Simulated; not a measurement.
This script for a rigid scan of one bond length of C₂H₆AlCl, SMILES C[CH]([AlH2])Cl with the DFT code, driven from Python holds a mistake.

Input file `c2h6alcl.xyz`:
```text
10

C    -0.82790    0.92080    0.03470
C    -0.24360   -0.28950   -0.56890
Al    1.36800   -0.81320    0.43510
Cl   -1.32650   -1.62670   -0.53450
H    -1.77440    1.23610   -0.58320
H    -1.17880    0.80550    1.07620
H    -0.13280    1.81590   -0.01000
H     0.08900   -0.07450   -1.62860
H     1.48280   -2.23030    1.19220
H     2.62720    0.20470    0.58990
```

`c2h6alcl_scan.py`
```python
"""Potential curve of C2H6AlCl along one bond."""

import dft as az
import matplotlib.pyplot as plt
import numpy as np

BASIS = "def2-SVP"
METHOD = "mp2"


def main() -> None:
    mol = az.Crystal.molecule_from_extxyz("c2h6alcl.xyz")

    symbols = [site.symbol for site in mol.cartesian_sites]
    start = np.array([site.position_ang for site in mol.cartesian_sites])
    axis = (start[0] - start[1]) / np.linalg.norm(start[0] - start[1])
    moving = [0, 4, 5, 6]
    lengths, energies = [1.25, 1.36, 1.47, 1.62, 1.84, 2.21, 2.65, 3.24], []
    for length in lengths:
        xyz = start.copy()
        xyz[moving] += (length - np.linalg.norm(start[0] - start[1])) * axis
        point = az.Crystal.molecule()
        for symbol, place in zip(symbols, xyz):
            point = point.atom(symbol, place.tolist())
        job = (
            point.calculation()
            .basis(gaussian=BASIS)
            .correlation(METHOD)
        )
        summary = job.run(outdir="tmp", threads=1).report
        energies.append(summary["free_energy_ev"])
        print(f"r = {length:6.3f} A  E = {energies[-1]:.5f} eV  <S^2> = {abs(summary['mean_field']['state']['spin_squared']):.3f}")

    print("energy above the lowest point (eV):", [round(e - min(energies), 3) for e in energies])
    plt.figure(figsize=(4.5, 3))
    plt.plot(lengths, np.array(energies) - min(energies), "o-")
    plt.xlabel("bond length (A)")
    plt.ylabel("E - E(min) (eV)")
    plt.tight_layout()
    plt.savefig("scan.png", dpi=100)


if __name__ == "__main__":
    main()
```

Running `python c2h6alcl_scan.py` prints:
```text
Traceback (most recent call last):
  File "c2h6alcl_scan.py", line 44, in <module>
    main()
    ~~~~^^
  File "c2h6alcl_scan.py", line 30, in main
    summary = job.run(outdir="tmp", threads=1).report
              ~~~~~~~^^^^^^^^^^^^^^^^^^^^^^^^^
TypeError: Calculation.run() got an unexpected keyword argument 'outdir'
```

What is wrong, and how is it mended?

The fault: run() has no such keyword. The correction:

```diff
--- before
+++ after
@@ -29,3 +29,3 @@
         )
-        summary = job.run(outdir="tmp", threads=1).report
+        summary = job.run(threads=1).report
         energies.append(summary["free_energy_ev"])
```

With that change:

```console
$ python c2h6alcl_scan.py
r =  1.250 A  E = -21245.42284 eV  <S^2> = 0.000
r =  1.360 A  E = -21246.73418 eV  <S^2> = 0.000
r =  1.470 A  E = -21247.21995 eV  <S^2> = 0.000
r =  1.620 A  E = -21247.15338 eV  <S^2> = 0.000
r =  1.840 A  E = -21246.39533 eV  <S^2> = 0.000
r =  2.210 A  E = -21244.81307 eV  <S^2> = 0.000
r =  2.650 A  E = -21243.35044 eV  <S^2> = 0.000
r =  3.240 A  E = -21242.27681 eV  <S^2> = 0.000
energy above the lowest point (eV): [1.797, 0.486, 0.0, 0.067, 0.825, 2.407, 3.87, 4.943]
```

Reading the output:
- Total energies depend on the basis set; only differences at equal settings carry meaning.
- The rest of the molecule is held rigid at a force-field or estimated start geometry, and the basis set is modest; single-reference methods fail as a bond breaks.
- The orbitals are restricted, so S² is zero by construction.
- Toward dissociation an unrestricted state can lie under the restricted one, by tenths of an eV for polar bonds under a functional and by 1 to 2 eV or more for others.
- S² is that of the Hartree-Fock reference.
- Finished in 16 s on 1 thread of Arm Neoverse V1 (shared host), peak memory 0.29 GiB.
